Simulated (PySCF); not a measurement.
# C3H8B− (SMILES [BH3-]/C=C/C): HF/cc-pVDZ (density fitting with def2-universal-jkfit)

What is the vertical singlet–triplet gap of C3H8B− at HF/cc-pVDZ (density fitting with def2-universal-jkfit)? Input form: a Python script.

Program for the calculation: PySCF 2.14.0.

2 further runs of the same task are left out: 2 set aside as unsound or not needed.

## (1) The structure to begin with

C3H8B−: 12 atoms, total charge -1, spin state singlet. SMILES: `[BH3-]/C=C/C`. Geometry: relaxed at GFN2-xTB.

Bond lengths: B1–C2 1.622 Å, C2–C3 1.325 Å, C3–C4 1.517 Å, B1–H5 1.227 Å, B1–H6 1.226 Å, B1–H7 1.226 Å, C2–H8 1.097 Å, C3–H9 1.085 Å, C4–H10 1.094 Å, C4–H11 1.092 Å, C4–H12 1.095 Å. Some angles: B1–C2–C3 127.1°, C2–C3–C4 125.6°, B1–C2–H8 117.7°, C3–C2–H8 115.2°, C2–B1–H5 110.4°, C2–B1–H6 109.8°, C2–B1–H7 110.0°, C2–C3–H9 119.6°, C4–C3–H9 114.7°, C3–C4–H10 111.2°.

## (2) The energy at HF/cc-pVDZ (density fitting with def2-universal-jkfit)

input.py

```python
from pyscf import gto

mol = gto.Mole()
mol.atom = '''
B   -1.443270   1.459010   0.048210
C   -0.606360   0.084740  -0.154760
C    0.663240  -0.131320   0.158570
C    1.414910  -1.432820  -0.048090
H   -2.595580   1.319990  -0.351140
H   -1.466670   1.759600   1.236780
H   -0.911150   2.369720  -0.577570
H   -1.129470  -0.770760  -0.600150
H    1.250310   0.666950   0.601170
H    0.930500  -2.258770   0.481860
H    2.442800  -1.360510   0.312740
H    1.450740  -1.705840  -1.107610
'''
mol.max_memory = 1860
mol.basis = 'cc-pvdz'
mol.charge = -1
mol.verbose = 3
mol.spin = 0
mol.build()

mf = mol.RHF()
mf = mf.density_fit(auxbasis='def2-universal-jkfit')
mf.conv_tol = 1e-10
mf.kernel()
if not mf.converged:
    mf = mf.newton().run(mf.mo_coeff, mf.mo_occ)

energy = mf.e_tot
print(f'total energy: {energy:.8f} hartree')
```

Launch:

```sh
$ OMP_NUM_THREADS=1 python input.py
```

The log of the run:

```text
converged SCF energy = -142.905781545779
total energy: -142.90578155 hartree
```

Run time: 1.5 s. Hardware: 1 thread of Arm Neoverse V1, shared host; peak memory 0.15 GiB.

## (3) The triplet, same level

start.xyz

```xyz
12

B     -1.443270     1.459010     0.048210
C     -0.606360     0.084740    -0.154760
C      0.663240    -0.131320     0.158570
C      1.414910    -1.432820    -0.048090
H     -2.595580     1.319990    -0.351140
H     -1.466670     1.759600     1.236780
H     -0.911150     2.369720    -0.577570
H     -1.129470    -0.770760    -0.600150
H      1.250310     0.666950     0.601170
H      0.930500    -2.258770     0.481860
H      2.442800    -1.360510     0.312740
H      1.450740    -1.705840    -1.107610
```

job.py

```python
from pyscf import gto

mol = gto.Mole()
mol.atom = 'start.xyz'
mol.max_memory = 1860
mol.charge = -1
mol.spin = 2
mol.basis = 'cc-pvdz'
mol.verbose = 4
mol.build()

calc0 = mol.UHF()
calc0 = calc0.density_fit(auxbasis='def2-universal-jkfit')
calc0.conv_tol = 1e-10
calc0.kernel()
if not calc0.converged:
    calc0 = calc0.newton().run(calc0.mo_coeff, calc0.mo_occ)

e_tot = calc0.e_tot
print(f'total energy: {e_tot:.8f} hartree')
```

Launch:

```sh
$ OMP_NUM_THREADS=1 python job.py
```

The log of the run:

```text
PySCF version 2.14.0

[... 48 lines left out ...]
WARN: HOMO 0.0497510887923536 >= LUMO -0.23493955741586
[... 58 lines left out ...]
converged SCF energy = -142.783356784739  <S^2> = 2.0224555  2S+1 = 3.0149332
total energy: -142.78335678 hartree
```

It took 2.5 s on 1 thread of Arm Neoverse V1, shared host; peak memory 0.17 GiB.

## (4) Results

Level: HF/cc-pVDZ (density fitting with def2-universal-jkfit).

| quantity | value |
| --- | --- |
| singlet: total energy | -142.90578 Eh |
| singlet: HOMO energy | -3.65 eV |
| singlet: LUMO energy | 8.99 eV |
| singlet: HOMO–LUMO gap (to an unbound level, set by the basis) | 12.64 eV |
| triplet: total energy | -142.78336 Eh |
| triplet: HOMO energy (highest over α and β) | -0.46 eV |
| triplet: LUMO energy (lowest over α and β) | 6.87 eV |
| triplet: ⟨S²⟩ | 2.022 |
| vertical energy of the triplet above the singlet | 3.331 eV |

In words: At this shape the triplet lies 3.33 eV (321 kJ/mol) above the singlet. Mulliken charges (triplet) run from -0.26 on H5 to +0.09 on B1; they depend strongly on the basis.
